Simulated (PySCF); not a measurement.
# C4H9FO3: runs on many settings

Which settings matter for C4H9FO3 (`COCO[C@H](F)OC`), and how do bad ones show?

The runs use PySCF 2.14.0, with density-fitted response routines of our own; the level of theory stands in each step. All values are computed, except where a source is named. Atoms are numbered from 0 throughout.

## Step 1: The starting structure

17 atoms, charge 0, multiplicity 1; geometry from: GFN2-xTB.

Bonds of the start (Å): C0–O1 1.42, O1–C2 1.38, C2–O3 1.41, O3–C4 1.37, C4–F5 1.37, C4–O6 1.37, O6–C7 1.42, C0–H8 1.09, C0–H9 1.10, C0–H10 1.09, C2–H11 1.10, C2–H12 1.10, C4–H13 1.11, C7–H14 1.10, C7–H15 1.09, C7–H16 1.09.

## Step 2: Spin-spin couplings: LC-wPBE/6-31++G**

Job settings and geometry (Å):

```
{"job": {"kind": "j", "xc": "LC-wPBE", "basis": "6-31++G**", "scf": {"guess": "atom"}}, "charge": 0, "multiplicity": 1}
C      2.760611     0.410766     0.309840
O      1.696941     0.208985    -0.606915
C      0.986670    -0.958375    -0.388718
O      0.238653    -0.939009     0.810696
C     -0.794801    -0.037895     0.805143
F     -1.148446     0.148601     2.117090
O     -1.853269    -0.527178     0.094724
C     -2.916763     0.393945    -0.077437
H      3.221638     1.356541     0.035312
H      3.492919    -0.399522     0.229795
H      2.390442     0.459057     1.337297
H      1.647624    -1.828895    -0.276629
H      0.323764    -1.086917    -1.252710
H     -0.478021     0.964368     0.438908
H     -2.563763     1.298196    -0.585028
H     -3.653060    -0.116222    -0.692830
H     -3.358137     0.665583     0.884831
```

Level: LC-wPBE/6-31++G** indirect spin-spin coupling, non-relativistic, gas phase.

Started as:

```bash
$ OMP_NUM_THREADS=1 python probes_run.py task.json out
```

This one command runs all jobs of the session in turn.

The program printed:

```text
final grid: 138408 points
cycle   1  E = -482.8255290012  dE =  2.533e+00  |g| = 1.122e+00  |ddm| = 3.886e+00
cycle   2  E = -482.8703816627  dE = -4.485e-02  |g| = 1.085e+00  |ddm| = 1.612e+00
cycle   3  E = -483.0716164396  dE = -2.012e-01  |g| = 7.595e-02  |ddm| = 7.802e-01
cycle   4  E = -483.0729596190  dE = -1.343e-03  |g| = 3.382e-02  |ddm| = 1.144e-01
cycle   5  E = -483.0732159600  dE = -2.563e-04  |g| = 1.081e-02  |ddm| = 4.770e-02
cycle   6  E = -483.0732378658  dE = -2.191e-05  |g| = 3.565e-03  |ddm| = 1.436e-02
cycle   7  E = -483.0732407856  dE = -2.920e-06  |g| = 5.874e-04  |ddm| = 4.893e-03
cycle   8  E = -483.0732409435  dE = -1.580e-07  |g| = 2.012e-04  |ddm| = 1.818e-03
cycle   9  E = -483.0732409573  dE = -1.379e-08  |g| = 5.742e-05  |ddm| = 4.062e-04
cycle  10  E = -483.0732409585  dE = -1.203e-09  |g| = 2.749e-05  |ddm| = 1.342e-04
cycle  11  E = -483.0732409586  dE = -1.519e-10  |g| = 7.851e-06  |ddm| = 3.230e-05
converged SCF energy = -483.0732409586

Indirect spin-spin couplings (Hz)
  i      j    bonds     total        FC       PSO       DSO        SD
  0 C    1 O    1      9.484    10.972    -1.363    -0.125         -
  0 C    2 C    2     -2.799    -2.581    -0.202    -0.016         -
  0 C    3 O    3     -0.090    -0.088     0.009    -0.011         -
  0 C    8 H    1    152.500   151.617     0.134     0.749         -
  0 C    9 H    1    146.520   145.560     0.168     0.792         -
  0 C   10 H    1    148.754   147.816     0.111     0.826         -
  0 C   11 H    3      3.658     3.588     0.020     0.050         -
  0 C   12 H    3      7.390     7.633     0.356    -0.599         -
  1 O    2 C    1     13.302    11.881     1.582    -0.161         -
  1 O    4 C    3     -0.673    -0.722     0.083    -0.034         -
  1 O    5 F    4     -0.828    -0.951    -0.009     0.094     0.037
  1 O    8 H    2     -9.181    -8.510    -0.719     0.048         -
  1 O    9 H    2     -1.634    -1.165    -0.577     0.108         -
  1 O   10 H    2     -1.677    -1.184    -0.584     0.091         -
  1 O   11 H    2     -0.946    -1.049     0.000     0.103         -
  1 O   12 H    2    -14.493   -14.485    -0.013     0.005         -
  1 O   13 H    4      0.199     0.311     0.170    -0.282         -
  2 C    3 O    1     12.943    12.658     0.464    -0.180         -
  2 C    4 C    2     -1.721    -1.619    -0.164     0.061         -
  2 C    5 F    3      7.495     6.622     0.342    -0.360     0.892
  2 C    6 O    3     -0.327    -0.294    -0.015    -0.018         -
  2 C    8 H    3      8.002     8.248     0.320    -0.566         -
  2 C    9 H    3      1.264     1.308    -0.087     0.043         -
  2 C   10 H    3      1.850     1.934    -0.111     0.027         -
  2 C   11 H    1    173.596   172.733    -0.372     1.235         -
  2 C   12 H    1    177.594   176.719    -0.388     1.263         -
  2 C   13 H    3      2.105     2.060    -0.174     0.219         -
  3 O    4 C    1      2.212    -0.041     2.474    -0.221         -
  3 O    5 F    2    -48.714   -48.476     1.139    -0.074    -1.303
  3 O    7 C    3     -0.768    -0.933     0.112     0.054         -
  3 O    9 H    4     -0.376    -0.321    -0.092     0.037         -
  3 O   11 H    2    -14.170   -14.022    -0.081    -0.067         -
  3 O   12 H    2     -1.024    -1.032    -0.010     0.018         -
  3 O   13 H    2     -2.459    -2.657     0.198     0.000         -
  3 O   14 H    4      0.201     0.138    -0.086     0.149         -
  3 O   15 H    4      0.236     0.141    -0.095     0.190         -
  3 O   16 H    4      0.305     0.160    -0.038     0.183         -
  4 C    5 F    1   -198.383  -203.562    -6.661     1.313    10.527
  4 C    6 O    1      6.999     4.020     3.190    -0.212         -
  4 C    7 C    2     -0.226    -0.060    -0.185     0.019         -
  4 C   11 H    3      6.802     6.942     0.311    -0.451         -
  4 C   12 H    3      2.522     2.395    -0.152     0.279         -
  4 C   13 H    1    203.992   202.922    -0.724     1.793         -
  4 C   14 H    3      1.450     1.465    -0.218     0.203         -
  4 C   15 H    3      8.952     9.124     0.312    -0.485         -
  4 C   16 H    3      1.203     1.255    -0.139     0.087         -
  5 F    6 O    2    -24.612   -15.057    -4.138     0.000    -5.417
  5 F    7 C    3     -0.124    -0.224     0.253    -0.021    -0.132
  5 F    8 H    6     -0.238    -0.045     0.460    -0.593    -0.061
  5 F    9 H    6     -0.266     0.001     0.554    -0.771    -0.051
  5 F   10 H    6      0.267     0.021    -0.200     0.579    -0.133
  5 F   11 H    4     -0.623    -0.281     0.974    -1.441     0.124
  5 F   12 H    4     -1.627    -0.595     0.468    -1.484    -0.016
  5 F   13 H    2     65.797    70.047    -0.657    -0.141    -3.453
  5 F   14 H    4      2.707     2.467     1.200    -0.609    -0.350
  5 F   15 H    4     -0.754    -0.223     1.047    -1.446    -0.131
  5 F   16 H    4      1.366     0.834    -0.392     1.119    -0.195
  6 O    7 C    1      8.328     9.889    -1.426    -0.136         -
  6 O   11 H    4      0.163     0.131    -0.099     0.131         -
  6 O   13 H    2     -4.254    -4.580     0.301     0.026         -
  6 O   14 H    2     -1.295    -0.769    -0.604     0.078         -
  6 O   15 H    2     -9.437    -8.762    -0.693     0.019         -
  6 O   16 H    2     -1.669    -1.191    -0.553     0.075         -
  7 C   13 H    3      1.962     1.883    -0.059     0.139         -
  7 C   14 H    1    145.184   144.210     0.161     0.813         -
  7 C   15 H    1    154.635   153.778     0.103     0.754         -
  7 C   16 H    1    151.962   151.066     0.083     0.813         -
  8 H    9 H    2    -15.042   -14.342     1.902    -2.602         -
  8 H   10 H    2    -14.772   -14.107     1.828    -2.493         -
  8 H   11 H    4     -0.931    -0.334     1.256    -1.853         -
  8 H   12 H    4     -0.310     0.271     1.397    -1.977         -
  8 H   15 H    8     -0.223    -0.001     0.510    -0.733         -
  8 H   16 H    8     -0.189     0.002     0.435    -0.625         -
  9 H   10 H    2    -12.794   -12.239     1.721    -2.276         -
  9 H   11 H    4      0.504    -0.029    -1.211     1.744         -
  9 H   12 H    4     -1.029    -0.497     1.086    -1.617         -
  9 H   13 H    6     -0.322    -0.030     0.679    -0.971         -
  9 H   14 H    8     -0.210    -0.001     0.493    -0.703         -
  9 H   15 H    8     -0.247    -0.001     0.579    -0.826         -
  9 H   16 H    8     -0.258    -0.001     0.602    -0.859         -
 10 H   11 H    4      0.347     0.462     0.171    -0.285         -
 10 H   12 H    4     -1.442    -0.760     1.374    -2.056         -
 10 H   13 H    6      0.399     0.022    -0.933     1.310         -
 10 H   15 H    8     -0.246    -0.000     0.564    -0.810         -
 11 H   12 H    2    -11.678   -11.280     1.372    -1.770         -
 11 H   13 H    4     -1.200    -0.593     1.299    -1.905         -
 11 H   14 H    6     -0.341    -0.006     0.752    -1.087         -
 11 H   15 H    6     -0.277     0.015     0.675    -0.968         -
 11 H   16 H    6     -0.368     0.019     0.895    -1.282         -
 12 H   13 H    4      0.377     0.242    -0.312     0.447         -
 12 H   16 H    6     -0.315    -0.012     0.721    -1.024         -
 13 H   14 H    4      0.600    -0.111    -1.560     2.271         -
 13 H   15 H    4     -0.851    -0.336     1.115    -1.631         -
 13 H   16 H    4      0.453     0.523     0.132    -0.201         -
 14 H   15 H    2    -15.301   -14.603     1.861    -2.559         -
 14 H   16 H    2    -12.445   -11.886     1.747    -2.306         -
 15 H   16 H    2    -15.080   -14.410     1.869    -2.540         -
```

Wall time 58 s (1 thread of Arm Neoverse V1, shared host); peak memory 0.88 GiB.

The basis is not made for couplings: without tight functions at the nuclei these values are rough.

Couplings of 1 Hz or more, nine at most for each number of bonds, with means over like pairs (isotopes 13C, 19F, 1H, 17O):

```
   pair  bonds  J (Hz)  Fermi contact (Hz)  dihedral (°)
 C4–H13      1   204.0               202.9             –
  C4–F5      1  -198.4              -203.6             –
 C2–H12      1   177.6               176.7             –
 C2–H11      1   173.6               172.7             –
 C7–H14      1   150.6               149.7             –
  C0–H8      1   149.3               148.3             –
  O1–C2      1    13.3                11.9             –
  C2–O3      1    12.9                12.7             –
  C0–O1      1     9.5                11.0             –
 F5–H13      2    65.8                70.0             –
  O3–F5      2   -48.7               -48.5             –
  F5–O6      2   -24.6               -15.1             –
 O1–H12      2   -14.5               -14.5             –
H14–H15      2   -14.3               -13.6             –
  H8–H9      2   -14.2               -13.6             –
 O3–H11      2   -14.2               -14.0             –
H11–H12      2   -11.7               -11.3             –
 O6–H13      2    -4.3                -4.6             –
  C2–F5      3     7.5                 6.6          -162
 C0–H12      3     7.4                 7.6          -170
 C4–H11      3     6.8                 6.9          -171
 C4–H14      3     3.9                 3.9             –
  C2–H8      3     3.7                 3.8             –
 C0–H11      3     3.7                 3.6           -49
 C4–H12      3     2.5                 2.4           -52
 C2–H13      3     2.1                 2.1           -48
 C7–H13      3     2.0                 1.9           -48
 F5–H12      4    -1.6                -0.6             –
H11–H13      4    -1.2                -0.6             –
 F5–H14      4     1.1                 1.0             –
```

The spin-dipole term was solved for some atoms only; pairs without it lack that part.

The response was solved for the nuclei of C, F, H alone, so couplings that need other nuclei can be missing.

Quadrupole couplings from the field gradients of the same density:

```
atom  isotope  eQq/h (MHz)     η
  O1      17O        -10.5  0.90
  O6      17O        -10.4  0.91
  O3      17O        -10.2  0.93
```

(Part 1 of 2 ends here.)
